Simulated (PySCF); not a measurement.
# ReO₂⁺: relaxation and vibrations of the singlet

Where does singlet ReO₂⁺ go from a side-on start, is the end point a minimum, and what are its modes, charges and moments?

Program: PySCF 2.14.0. Level of theory: PBE0, basis Re def2-TZVP with ECP60, O def2-TZVP, scalar-relativistic core potentials, no spin–orbit coupling, density fitting. These are calculated values, not measurements.

## (1) Starting geometry

3 atoms, charge 1, spin multiplicity 1.

Bond lengths: Re1–O2 1.979 Å, Re1–O3 1.979 Å, O2–O3 1.400 Å. Angles: O2–Re1–O3 41.4°, Re1–O2–O3 69.3°, Re1–O3–O2 69.3°.

Z-matrix (Å, degrees; charge 1 multiplicity 1):
```
Re
O  1 1.9788
O  1 1.9788 2 41.43
```

## (2) Relaxation: side-on start, singlet

One driver script runs all steps and calls PySCF; scf.py shows how it sets up the SCF of each step. The optimiser is the driver's own. Before each start the driver seeks the lowest SCF state from one or more starting densities and follows internal instabilities, so scf.py alone need not reach the same state.

The program finds C2v symmetry in the start, which this walk keeps. The walk stops when the largest gradient is under 0.0003 Eh/bohr and the energy has settled too.

File scf.py:

```python
from pyscf import gto, scf, dft
mol = gto.M(atom='''
Re     0.000000     0.000000    -0.270425
O      0.700000    -0.000000     1.580426
O     -0.700000     0.000000     1.580426''',
    basis={'Re': 'def2-TZVP', 'O': 'def2-TZVP'},
    ecp={'Re': 'def2-TZVP'},
    charge=1, spin=0)
mf = dft.RKS(mol, xc='PBE0')
mf.grids.atom_grid = (50, 194)
aux = {'Re': 'def2-universal-JKFIT', 'O': 'def2-universal-JKFIT'}
mf = mf.density_fit(auxbasis=aux)
mf.kernel()
```

Steps of the walk:

```tsv
step	energy (Eh)	change (kJ/mol)	largest symmetric gradient (Eh/bohr)
0	-228.060134	0.00	0.13228
1	-228.086564	-69.39	0.02780
2	-228.087204	-71.07	0.02435
3	-228.087669	-72.29	0.00223
4	-228.087673	-72.30	0.00009
5	-228.087673	-72.30	0.00001
```

The walk took 6 s on 4 threads, shared host.

Geometry (Å) and forces (eV/Å) at some steps:

```
step 0
Re   0.000   0.000  -0.270   0.000   0.000   6.802
O    0.700   0.000   1.580  -1.389   0.000  -3.401
O   -0.700   0.000   1.580   1.389   0.000  -3.401
step 1
Re   0.000   0.000  -0.166   0.000   0.000   1.430
O    0.693   0.000   1.528   0.523   0.000  -0.715
O   -0.693   0.000   1.528  -0.523   0.000  -0.715
step 3
Re   0.000   0.000  -0.146   0.000   0.000   0.115
O    0.708   0.000   1.518  -0.055   0.000  -0.058
O   -0.708   0.000   1.518   0.055   0.000  -0.058
step 5
Re   0.000   0.000  -0.145   0.000   0.000   0.000
O    0.707   0.000   1.518  -0.001   0.000   0.000
O   -0.707   0.000   1.518   0.001   0.000   0.000
```

End point (C2v, 5 steps, 72.3 kJ/mol gained): O–O 1.414 Å, Re–O 1.807 Å (×2); O–O–Re 67.0° (×2), O–Re–O 46.1°.

## (3) Vibrations and properties at this point

On the finer grid the gradient is checked again; gradients at displacements of ±0.01 bohr then give force constants and infrared intensities.

Changes to scf.py since step 2:

```diff
@@ -3,3 +3,3 @@
-Re     0.000000     0.000000    -0.270425
-O      0.700000    -0.000000     1.580426
-O     -0.700000     0.000000     1.580426''',
+Re    -0.000000    -0.000000    -0.242953
+O      0.707170     0.000000     1.419874
+O     -0.707170     0.000000     1.419874''',
@@ -10 +10 @@
-mf.grids.atom_grid = (50, 194)
+mf.grids.atom_grid = (75, 302)
```

This SCF starts from the last density.

Log of the central SCF (cycles and frontier levels):

```text
init E= -228.087624128067
  HOMO = -0.494668874673565  LUMO = -0.403028559379031  gap/eV = 2.49366
cycle= 1 E= -228.087624121069  delta_E= 7e-09  |g|= 0.000194  |ddm|= 0.000131
  HOMO = -0.494642289019701  LUMO = -0.403001982112706  gap/eV = 2.49366
cycle= 2 E= -228.087624026455  delta_E= 9.46e-08  |g|= 0.000708  |ddm|= 0.000487
  HOMO = -0.494663923311915  LUMO = -0.403023557110927  gap/eV = 2.49366
cycle= 3 E= -228.087624128345  delta_E= -1.02e-07  |g|= 4.1e-05  |ddm|= 0.000388
  HOMO = -0.494663315961855  LUMO = -0.403022948227901  gap/eV = 2.49366
cycle= 4 E= -228.08762412865  delta_E= -3.04e-10  |g|= 2.01e-07  |ddm|= 1.97e-05
  HOMO = -0.49466330372876  LUMO = -0.403022926514874  gap/eV = 2.49366
cycle= 5 E= -228.08762412865  delta_E= -5.68e-13  |g|= 9.38e-08  |ddm|= 5.72e-07
  HOMO = -0.494663286677376  LUMO = -0.403022900102019  gap/eV = 2.49366
Extra cycle  E= -228.087624128649  delta_E= 7.96e-13  |g|= 2.5e-07  |ddm|= 4.54e-07
converged SCF energy = -228.087624128649
```

The whole step took 10 s.

Geometry: C2v; O–O 1.414 Å, Re–O 1.807 Å (×2); O–O–Re 67.0° (×2), O–Re–O 46.1°.

Modes, for the most abundant isotopes:

```json
{"symmetry": "b2", "ω (cm⁻¹)": "635", "IR (km/mol)": "15.2", "μ (u)": "16.38"}
{"symmetry": "a1", "ω (cm⁻¹)": "708", "IR (km/mol)": "7.0", "μ (u)": "18.00"}
{"symmetry": "a1", "ω (cm⁻¹)": "1054", "IR (km/mol)": "28.4", "μ (u)": "16.36"}
```

Every mode is real; the point is a minimum.

Properties at this point:

* Dipole moment about the centre of mass: 3.41 D
* Highest occupied level: -13.46 eV
* Lowest empty level: -10.97 eV
* Rotational constants: 1.054, 0.2232, 0.1842 cm⁻¹
* Zero-point energy: 14.3 kJ/mol
* Principal polarisabilities: 35.7, 37.5, 105.9 bohr³
* Principal traceless quadrupole moments about the centre of mass: -3.75, -2.30, 6.05 D Å
* Entropy at 298.15 K and 1 bar: 270.3 J/(mol K)
* Heat capacity Cp at 298.15 K: 42.0 J/(mol K)
* Enthalpy at 298.15 K above 0 K: 10.65 kJ/mol
* Rotational symmetry number: 2

Populations by atom (charges in e):

```csv
atom,Mulliken,Löwdin,polar tensor,Mayer order to Re1
Re1,1.12,0.94,1.42,–
"O2,3",-0.06,0.03,-0.21,1.47
```

Mulliken populations on Re1 (outside its core potential): s 2.82, p 6.07, d 4.93, f 0.06.

## (4) Stability of the closed shell

At the lowest minimum the closed shell is tested against spin polarisation, on the (50, 194) grid. It is unstable: an open-shell solution lies lower. That solution was not followed to a minimum here.

## (5) Results

```
                            quantity                                                            value
                             minimum  singlet, C2v (closed shell, unstable towards spin polarisation)
                            geometry  O–O 1.414 Å, Re–O 1.807 Å (×2); O–O–Re 67.0° (×2), O–Re–O 46.1°
                  wavenumbers (cm⁻¹)                                    635 (b2), 708 (a1), 1054 (a1)
      dipole moment (centre of mass)                                                           3.41 D
highest occupied, lowest empty level                                                -13.46, -10.97 eV
          polar-tensor charge of Re1                                                          +1.42 e
                   zero-point energy                                                      14.3 kJ/mol
```

**Reading.** The molecule stays C2v, as typed, and the end point is a minimum. In the infrared the band at 1054 cm⁻¹ (a1) leads. Other starts or spin states, not run here, may lie lower. The closed shell proved unstable towards spin polarisation, so a lower open-shell solution exists. A two-component treatment could change these values noticeably.

The search up to here took 20 s.
